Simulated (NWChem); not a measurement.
# UB86bPBE/def2-TZVPP (core potential) run of CdF2 (SMILES [F][Cd][F])

Aim: the vertical singlet–triplet gap of CdF2 at UB86bPBE/def2-TZVPP (core potential), from 2 runs. 

The results are computed with NWChem 7.3.0.

## (1) Starting point

CdF2 has 3 atoms, charge 0, and is taken as a singlet. SMILES: `[F][Cd][F]`. The shape comes from GFN1-xTB, which is rough for such elements, and wasn't checked as a minimum.

Bond lengths: Cd1–F2 1.842 Å, Cd1–F3 1.842 Å. Angles: F2–Cd1–F3 178.8°.

## (2) The energy at UB86bPBE/def2-TZVPP (core potential)

Contents of geom.nw:

```
echo
start geom
title "CdF2 B86bPBE"
memory stack 880 mb heap 220 mb global 1100 mb

geometry noautoz
  Cd    -0.011520    -0.006620    -0.000540
  F     -0.010940    -0.017380     1.842440
  F      0.022460     0.024010    -1.841900
end

basis spherical
  * library def2-TZVPP
end

ecp
  Cd library def2-ecp
end

dft
  xc becke86b cpbe96
  odft
  grid medium
  maxiter 100
end

task dft energy
```

Run with:

```bash
$ nwchem geom.nw > geom.out
```

Output (excerpt; [...] marks lines left out):

```text
[...]
 Group name             C2v
[...]
          Wavefunction type:  spin polarized.
          No. of atoms     :     3
          No. of electrons :    38
[...]
          Charge           :     0
          Spin multiplicity:     1
[...]
          AO basis - number of functions:   118
[...]
              XC Information
              --------------
                    Becke 1986 Exchange Functional  1.000
            Perdew 1991 LDA Correlation Functional  1.000 local
           PerdewBurkeErnz. Correlation Functional  1.000 non-local
[...]
 d= 0,ls=0.0,diis     1   -367.4394249136 -4.82D+02  1.09D-02  3.42D-01     2.0
[...]
 d= 0,ls=0.0,diis     7   -367.5913401627 -5.87D-07  1.54D-06  1.44D-08    10.5
[...]
         Total DFT energy =     -367.591340162690
      One electron energy =     -805.761245076002
           Coulomb energy =      359.607257623676
    Exchange-Corr. energy =      -36.465961538341
 Nuclear repulsion energy =      115.028608827977
[...]
      <S2> =     -0.0000 (Exact =     0.0000)
[...]
```

Wall time 11 s (1 thread of Intel Xeon Platinum 8488C (Sapphire Rapids), shared host); peak memory 0.13 GiB.

## (3) The triplet, same level

Contents of run.nw:

```
echo
start run
title "CdF2"
memory 2200 mb

geometry noautosym nocenter noautoz
Cd    -0.011520    -0.006620    -0.000540
F     -0.010940    -0.017380     1.842440
F      0.022460     0.024010    -1.841900
end

basis spherical
* library def2-TZVPP
end

ecp
Cd library def2-ecp
end

dft
xc becke86b cpbe96
mult 3
grid medium
iterations 150
print medium
end

task dft energy
```

Run with:

```bash
$ nwchem run.nw > run.out
```

Output (excerpt; [...] marks lines left out):

```text
[...]
          Wavefunction type:  spin polarized.
          No. of atoms     :     3
          No. of electrons :    38
[...]
          Charge           :     0
          Spin multiplicity:     3
[...]
          AO basis - number of functions:   118
[...]
              XC Information
              --------------
                    Becke 1986 Exchange Functional  1.000
            Perdew 1991 LDA Correlation Functional  1.000 local
           PerdewBurkeErnz. Correlation Functional  1.000 non-local
[...]
 d= 0,ls=0.0,diis     1   -367.2201248648 -4.82D+02  1.14D-02  3.58D-01     3.6
[...]
 d= 0,ls=0.5,diis    16   -367.3889621715 -7.99D-07  4.60D-06  4.13D-07    42.7
[...]
         Total DFT energy =     -367.388962661081
      One electron energy =     -804.473887112814
           Coulomb energy =      358.418468139933
    Exchange-Corr. energy =      -36.362161450531
 Nuclear repulsion energy =      115.028617762332
[...]
      <S2> =      2.0025 (Exact =     2.0000)
[...]
```

It took 46 s on 1 thread of Intel Xeon Platinum 8488C (Sapphire Rapids), shared host; peak memory 0.14 GiB.

## (4) What came out

Level: UB86bPBE/def2-TZVPP (core potential).

| quantity | value |
| --- | --- |
| singlet: total energy | -367.59134 Eh |
| singlet: dipole moment | 0.08 D |
| singlet: HOMO energy | -8.19 eV |
| singlet: LUMO energy | -2.80 eV |
| singlet: HOMO–LUMO gap | 5.39 eV |
| triplet: total energy | -367.38896 Eh |
| triplet: dipole moment | 0.06 D |
| triplet: HOMO energy (highest over α and β) | -3.54 eV |
| triplet: ⟨S²⟩ | 2.002 |
| vertical energy of the triplet above the singlet | 5.507 eV |

In words: At this shape the triplet lies 5.51 eV (127 kcal/mol) above the singlet.
